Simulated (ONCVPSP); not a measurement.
**In: an input that ONCVPSP accepts and what odd changes do to it**

A potential is built and tested first. Its input is then changed in one place at a time, on purpose and often against sense, to learn how the program reacts.

Program: ONCVPSP 4.0.1. Reference atom: LDA (Perdew-Wang 92), scalar-relativistic, spherical and spin-unpolarised. All values are calculated.

11 further runs of the same task are left out: 10 that didn't finish, 1 set aside as unsound or not needed.

**1. Starting point**

The settings as typed:

- element: indium (In, Z = 49)
- type: optimised norm-conserving Vanderbilt (ONCV)
- frozen core: [Kr]
- valence charge: 13
- reference configuration: 4d10 5s2 5p1
- partial waves: 5s: rc 2.00 bohr, ncon 5, nbas 9, qcut 2.7 1/bohr, 2 projectors, debl 2.8 Ha; 5p: rc 3.10 bohr, ncon 4, nbas 9, qcut 2.7 1/bohr, 2 projectors, debl 3.6 Ha; 4d: rc 1.80 bohr, ncon 4, nbas 9, qcut 8.1 1/bohr, 2 projectors, debl 3.9 Ha
- local potential: polynomial inside 1.70 bohr (lpopt 3, dvloc0 0 Ha)
- core correction: polynomial model core, fcfact 0.6

The outer shells as boxes (Hund's rule for the drawing; the calculation is spin-unpolarised):

```
[Kr] core
4d [↑↓][↑↓][↑↓][↑↓][↑↓]
5s [↑↓]
5p [↑ ][  ][  ]
```

The nodes and maxima of the atom's own shells, from an earlier all-electron run, set the scale for the radii.

All-electron outer shells of the reference configuration (LDA (PZ), scalar-relativistic, ld1.x):

| shell | level (eV) | outermost node (bohr) | outermost maximum (bohr) |
| --- | --- | --- | --- |
| 4s | -119.46 | 0.41 | 0.77 |
| 4p | -78.05 | 0.42 | 0.82 |
| 4d | -18.71 | 0.40 | 0.94 |
| 5s | -8.49 | 1.02 | 2.13 |
| 5p | -2.70 | 1.14 | 2.85 |

**2. The unchanged input**

In.dat

```
# ATOM AND REFERENCE CONFIGURATION
# atsym  z   nc   nv     iexc    psfile
  In 49.00    8    3  -001012      upf
#
#   n    l    f
    1    0    2.00
    2    0    2.00
    2    1    6.00
    3    0    2.00
    3    1    6.00
    3    2   10.00
    4    0    2.00
    4    1    6.00
    4    2   10.00
    5    0    2.00
    5    1    1.00
#
# PSEUDOPOTENTIAL AND OPTIMIZATION
# lmax
    2
#
#   l,   rc,      ep,       ncon, nbas, qcut
    0    2.00    0.00    5    9    2.70
    1    3.10    0.00    4    9    2.70
    2    1.80    0.00    4    9    8.10
#
# LOCAL POTENTIAL
# lloc, lpopt,  rc(5),   dvloc0
    4    3    1.70    0.00
#
# VANDERBILT-KLEINMAN-BYLANDER PROJECTORs
# l, nproj, debl
    0    2    2.80
    1    2    3.60
    2    2    3.90
#
# MODEL CORE CHARGE
# icmod, fcfact, rcfact
    1    0.60    0.00
#
# LOG DERIVATIVE ANALYSIS
# epsh1, epsh2, depsh
   -2.00    5.00    0.02
#
# OUTPUT GRID
# rlmax, drl
    6.00    0.01
#
# TEST CONFIGURATIONS
# ncnf
    4
# nvcnf
#   n    l    f
    3
    4    2   10.00
    5    0    2.00
    5    1    0.00
#
    3
    4    2   10.00
    5    0    1.00
    5    1    0.00
#
    3
    4    2   10.00
    5    0    0.00
    5    1    0.00
#
    3
    4    2   10.00
    5    0    1.00
    5    1    1.00
#
```

The run is started by

```sh
$ oncvpsp.x < In.dat > In.out
```

The output, In.out (without the consistency checks and plot data):

```text
ONCVPSP  (Optimized Norm-Conservinng Vanderbilt PSeudopotential)
scalar-relativistic version 4.0.1

#   n    l    f        energy (Ha)
    1    0    2.00    -1.0187332E+03
    2    0    2.00    -1.5256709E+02
    2    1    6.00    -1.3702277E+02
    3    0    2.00    -2.8931181E+01
    3    1    6.00    -2.3840476E+01
    3    2   10.00    -1.5912643E+01
    4    0    2.00    -4.3903327E+00
    4    1    6.00    -2.8683547E+00
    4    2   10.00    -6.8785574E-01
    5    0    2.00    -3.1170944E-01
    5    1    1.00    -9.9150108E-02

Reference configufation results
  iterations    23
  all-electron total energy (Ha)   -5.87644709D+03

Begin loop to  construct optimized pseudo wave functions
and semi-local pseudopoentials for all angular momenta

   Wellstate for l =  0  n =  7
     eigenvalue =   2.4883
     asymptotic potential =   2.9883
     half-point radius =  3.7579

Calculating optimized projector #   1

 for l=   0

    Fraction of norm inside rc  0.288197
    Optimizing pswf for qcut=   2.71 a_B^-1,  ecut=   3.67 Ha
    Residual kinetic energy error=  7.45D-03 Ha

    Energy error per electron        Cutoff
         Ha          eV             Ha
         0.01000     0.27211        3.41
         0.00100     0.02721        9.52
         0.00010     0.00272       24.53
         0.00001     0.00027       40.53

Calculating optimized projector #   2

 for l=   0

    Fraction of norm inside rc  0.116841
    Optimizing pswf for qcut=   2.71 a_B^-1,  ecut=   3.67 Ha
    Residual kinetic energy error=  2.22D-01 Ha

    Energy error per electron        Cutoff
         Ha          eV             Ha
         0.01000     0.27211       12.30
         0.00100     0.02721       62.03
         0.00010     0.00272       73.95
         0.00001     0.00027       81.43

   Wellstate for l =  1  n =  9
     eigenvalue =   3.5008
     asymptotic potential =   4.0008
     half-point radius =  5.5714

Calculating optimized projector #   1

 for l=   1

    Fraction of norm inside rc  0.414980
    Optimizing pswf for qcut=   2.71 a_B^-1,  ecut=   3.66 Ha
    Residual kinetic energy error=  1.01D-04 Ha

    Energy error per electron        Cutoff
         Ha          eV             Ha
         0.01000     0.27211        0.92
         0.00100     0.02721        1.59
         0.00010     0.00272        3.87
         0.00001     0.00027       24.52

Calculating optimized projector #   2

 for l=   1

    Fraction of norm inside rc  0.153075
    Optimizing pswf for qcut=   2.71 a_B^-1,  ecut=   3.66 Ha
    Residual kinetic energy error=  1.61D-01 Ha

    Energy error per electron        Cutoff
         Ha          eV             Ha
         0.01000     0.27211        7.96
         0.00100     0.02721       29.73
         0.00010     0.00272       37.07
         0.00001     0.00027       47.03

   Wellstate for l =  2  n =  7
     eigenvalue =   3.2121
     asymptotic potential =   3.7121
     half-point radius =  3.9451

Calculating optimized projector #   1

 for l=   2

    Fraction of norm inside rc  0.884513
    Optimizing pswf for qcut=   8.10 a_B^-1,  ecut=  32.76 Ha
    Residual kinetic energy error=  1.19D-05 Ha

    Energy error per electron        Cutoff
         Ha          eV             Ha
         0.01000     0.27211       22.11
         0.00100     0.02721       26.30
         0.00010     0.00272       29.76
         0.00001     0.00027       35.28

Calculating optimized projector #   2

 for l=   2

    Fraction of norm inside rc  0.118415
    Optimizing pswf for qcut=   8.10 a_B^-1,  ecut=  32.76 Ha
    Residual kinetic energy error=  7.20D-05 Ha

    Energy error per electron        Cutoff
         Ha          eV             Ha
         0.01000     0.27211       22.76
         0.00100     0.02721       27.98
         0.00010     0.00272       32.06
         0.00001     0.00027       80.87

Construct Vanderbilt / Kleinmman-Bylander projectors

B matrix Hermiticity error, ll=   0
   1   2   -1.7870E-04

  Orthonormal projector coefficients  8.0638E+00  1.4511E+00

B matrix Hermiticity error, ll=   1
   1   2   -6.2860E-05

  Orthonormal projector coefficients  3.7473E+00  7.2978E-01

B matrix Hermiticity error, ll=   2
   1   2    3.8471E-04

  Orthonormal projector coefficients -5.1850E+00 -1.4422E+00

Model core correction analysis
  based on d2Exc/dn_idn_j

d2excae - all-electron derivatives

   -2.027642D-02   -6.680912D-03   -2.828864D-03
   -6.680404D-03   -1.916844D-02   -1.163122D-02
   -2.828736D-03   -1.163238D-02   -7.856221D-03

d2excps - pseudofunction derivatives with no core correction

   -3.308254D-02   -8.148576D-03   -3.504110D-03
   -8.148101D-03   -1.999705D-02   -1.180571D-02
   -3.504032D-03   -1.180696D-02   -7.760022D-03

rms 2nd derivative error    4.345800E-03

Polynomial model core charge

d2excps - pseudofunction derivatives with core correction

   -2.162760D-02   -7.032378D-03   -3.072267D-03
   -7.031875D-03   -1.930184D-02   -1.151923D-02
   -3.072155D-03   -1.152040D-02   -7.635809D-03

rms 2nd derivative error    5.036230E-04

Pseudoatom total energy  -56.740956

Diagnostic tests using Vanderbilt-Kleinman-Bylander pseudopotentials
  1 or more projectors used as specified by nproj input data

   l    rcore       rmatch      e in        delta e   norm test  slope test

   0   2.0112156   2.0722805  -0.3117094  -0.0000010   1.0000227   0.9999917
   0   2.0112156   2.0722805   2.4882906   0.0000017   1.0009782   1.0009782

   1   3.1125134   3.2070160  -0.0991501  -0.0000002   1.0000044   1.0000095
   1   3.1125134   3.2070160   3.5008499   0.0000021   1.0001082   1.0001082

   2   1.8059053   1.8607365  -0.6878557  -0.0000034   1.0001389   1.0001491
   2   1.8059053   1.8607365   3.2121443   0.0000617   1.0001493   1.0001493

 Testing for bound ghosts
   n   l    E NL Schr. Eq   E Basis Diag.   E Cutoff

   1   0       -0.311710       -0.306100     85.69

   2   1       -0.099150       -0.097186     40.66

   3   2       -0.687859       -0.687782    136.24

 Testing for highly-localized positive-energy ghosts
       l    <radius>/rc     E Basis Diag.   E Cutoff

       0        0.268960        2.748454     85.69  WARNING - GHOST(+)

Test configuration 0

   n   l     f        eae           eps        diff
   1   0  2.0000-1018.73317002
   2   0  2.0000 -152.56709175
   2   1  6.0000 -137.02277039
   3   0  2.0000  -28.93118056
   3   1  6.0000  -23.84047632
   3   2 10.0000  -15.91264347
   4   0  2.0000   -4.39033271
   4   1  6.0000   -2.86835474
   4   2 10.0000   -0.68785574   -0.68785913   -3.39D-06
   5   0  2.0000   -0.31170944   -0.31171040   -9.55D-07
   5   1  1.0000   -0.09915011   -0.09915026   -1.52D-07

    Total energies and differences
      AE_ref= -5.87644709D+03  AE_tst= -5.87644709D+03  dif=  0.00D+00
      PS_ref= -5.67409558D+01  PS_tst= -5.67409558D+01  dif=  3.84D-13
      PSP excitation error= -3.84D-13

Test configuration 1

   n   l     f        eae           eps        diff
   1   0  2.0000-1019.01264855
   2   0  2.0000 -152.84497095
   2   1  6.0000 -137.30084937
   3   0  2.0000  -29.20893365
   3   1  6.0000  -24.11824509
   3   2 10.0000  -16.19032424
   4   0  2.0000   -4.66820987
   4   1  6.0000   -3.14633634
   4   2 10.0000   -0.96492445   -0.96518979   -2.65D-04
   5   0  2.0000   -0.56235189   -0.56281574   -4.64D-04

    Total energies and differences
      AE_ref= -5.87644709D+03  AE_tst= -5.87624171D+03  dif=  2.05D-01
      PS_ref= -5.67409558D+01  PS_tst= -5.65353964D+01  dif=  2.06D-01
      PSP excitation error= -1.81D-04

Test configuration 2

   n   l     f        eae           eps        diff
   1   0  2.0000-1019.40825158
   2   0  2.0000 -153.23585526
   2   1  6.0000 -137.69202763
   3   0  2.0000  -29.60032139
   3   1  6.0000  -24.50962038
   3   2 10.0000  -16.58139384
   4   0  2.0000   -5.05944798
   4   1  6.0000   -3.53737936
   4   2 10.0000   -1.35093552   -1.35023731    6.98D-04
   5   0  1.0000   -0.88648238   -0.88759109   -1.11D-03

    Total energies and differences
      AE_ref= -5.87644709D+03  AE_tst= -5.87551938D+03  dif=  9.28D-01
      PS_ref= -5.67409558D+01  PS_tst= -5.58121897D+01  dif=  9.29D-01
      PSP excitation error= -1.06D-03

Test configuration 3

psatom: WARNING lschvkbb convergence error n,l,iter=   2   1   4
ea(ii),et,emin,emax -1.068644E-01 -1.175508E-01 -1.175508E-01 -1.175508E-01
run_config: WARNING for fully non-local PS atom, stg. 1
 WARNING no output for configuration 4

Test configuration 4

   n   l     f        eae           eps        diff
   1   0  2.0000-1019.07216914
   2   0  2.0000 -152.90314634
   2   1  6.0000 -137.35895142
   3   0  2.0000  -29.26794444
   3   1  6.0000  -24.17722129
   3   2 10.0000  -16.24915807
   4   0  2.0000   -4.72761083
   4   1  6.0000   -3.20559438
   4   2 10.0000   -1.02177101   -1.01985944    1.91D-03
   5   0  1.0000   -0.59876186   -0.59840557    3.56D-04
   5   1  1.0000   -0.34924386   -0.34952641   -2.83D-04

    Total energies and differences
      AE_ref= -5.87644709D+03  AE_tst= -5.87599563D+03  dif=  4.51D-01
      PS_ref= -5.67409558D+01  PS_tst= -5.62895957D+01  dif=  4.51D-01
      PSP excitation error=  9.72D-05
```

It took 3.5 s on 1 thread, shared host.

All-electron and pseudo partial waves u(r) = r·R(r), from the program's wave files:

```csv
r (bohr),5s AE,5s PS
0.155,0.0230,0.0155
0.310,0.1744,0.0342
0.465,-0.1329,0.0607
0.620,-0.3181,0.0989
0.775,-0.2829,0.1498
0.930,-0.1202,0.2117
1.085,0.0802,0.2836
1.240,0.2680,0.3664
1.395,0.4222,0.4574
1.550,0.5381,0.5461
1.705,0.6182,0.6190
1.860,0.6676,0.6676
2.015,0.6924,0.6924
2.170,0.6979,0.6979
2.325,0.6888,0.6888
2.480,0.6692,0.6691
2.635,0.6420,0.6420
2.790,0.6098,0.6097
2.945,0.5745,0.5744
3.100,0.5376,0.5375
3.255,0.5002,0.5002
3.410,0.4632,0.4632
3.565,0.4271,0.4271
3.720,0.3925,0.3925
3.875,0.3595,0.3595
4.030,0.3284,0.3284
```

Densities times 4π (e/bohr³); a dash where the program caps the true core:

```csv
r (bohr),pseudo valence,true core,model core
0.155,0.1654,–,46.41
0.465,6.202,–,39.41
0.775,13.58,21.67,21.04
1.085,8.86,6.23,6.23
1.395,3.416,1.303,1.303
1.705,1.409,0.2463,0.2463
2.015,0.6894,0.04556,0.04556
2.325,0.375,0.00846,0.00846
2.635,0.2198,0.00159,0.00159
2.945,0.1342,0.000303,0.000303
3.255,0.0839,5.851e-05,5.851e-05
3.565,0.05339,1.14e-05,1.14e-05
3.875,0.03444,2.274e-06,2.274e-06
```

**3. Transferability, from the output's test configurations**

1 test gave no usable energy difference (4d10 5s0 5p0).

Excitation and ionisation energies from 4d10 5s2 5p1, with the error of the potential.

| valence configuration | charge | ΔE all-electron (eV) | error AE − PS (meV) |
| --- | --- | --- | --- |
| 4d10 5s2 5p0 | +1 | 5.589 | -4.9 |
| 4d10 5s1 5p0 | +2 | 25.244 | -29 |
| 4d10 5s1 5p1 | +1 | 12.285 | +2.6 |

**4. Scattering by logarithmic derivatives**

Taken from the files of the generation run. The phase is arctan(r·R′/R) of the radial function R, unwrapped, with energies in Ha. A pole is an energy at which the radial function vanishes at the test radius. The pseudo phase is shifted by a multiple of π to meet the all-electron one at the reference energy. Levels narrower than the energy grid can be missing from the poles. The last column is the largest difference on the grid between −0.5 and +0.5 Ha.

```tsv
channel	radius (bohr)	reference (Ha)	poles AE	poles PS	window around the reference with phases within 0.05 rad (Ha)	largest difference near zero (rad)
s	2.04	-0.31	1.99	1.98, 2.75	below 2.7	0.002
p	3.15	-0.10	0.48, 3.23	0.46, 3.22, 4.42	below 1.0	0.005
d	1.83	-0.69	-0.27	-0.27	the whole range	0.001
```

Phases (rad) along the scan:

```csv
E (Ha),p AE,p PS,d AE,d PS
-1.98,1.367,1.366,1.089,1.090
-1.62,1.335,1.334,0.923,0.924
-1.26,1.285,1.284,0.443,0.444
-0.90,1.189,1.186,-0.809,-0.808
-0.54,0.906,0.901,-1.404,-1.404
-0.18,-0.572,-0.573,-1.612,-1.612
0.18,-1.395,-1.398,-1.736,-1.735
0.54,-1.597,-1.607,-1.843,-1.842
0.90,-1.747,-1.778,-1.967,-1.966
1.26,-2.057,-2.247,-2.149,-2.147
1.62,-3.695,-4.056,-2.474,-2.471
1.98,-4.419,-4.477,-3.069,-3.065
2.34,-4.574,-4.594,-3.728,-3.726
2.70,-4.646,-4.654,-4.112,-4.112
3.06,-4.693,-4.696,-4.312,-4.312
3.42,-4.732,-4.733,-4.428,-4.428
3.78,-4.774,-4.778,-4.503,-4.503
4.14,-4.830,-5.019,-4.557,-4.557
4.50,-4.940,-7.882,-4.598,-4.598
4.86,-5.391,-7.966,-4.631,-4.630
```

**5. Convergence and ghost test**

Read off the output, the cutoffs (Ha) at which the residual kinetic energy of the hardest occupied pseudo-wave falls to 1 and 0.1 mHa per electron: 26 Ha and 30 Ha.

The program's own ghost test: no bound ghost flagged; GHOST(+) flagged for s at 74.8 eV.

Cutoff (Ha) at which the first wave of each channel reaches a given error (Ha per electron):

```csv
error,s,p,d
1.0e-02,3.4,0.9,22.1
3.2e-03,4.5,1.3,24.5
1.0e-03,9.5,1.6,26.3
3.2e-04,18.2,2.0,28.3
1.0e-04,24.5,3.9,29.8
3.2e-05,36.7,11.1,31.3
1.0e-05,40.5,24.5,35.3
```

(Part 1 of 2 ends here.)
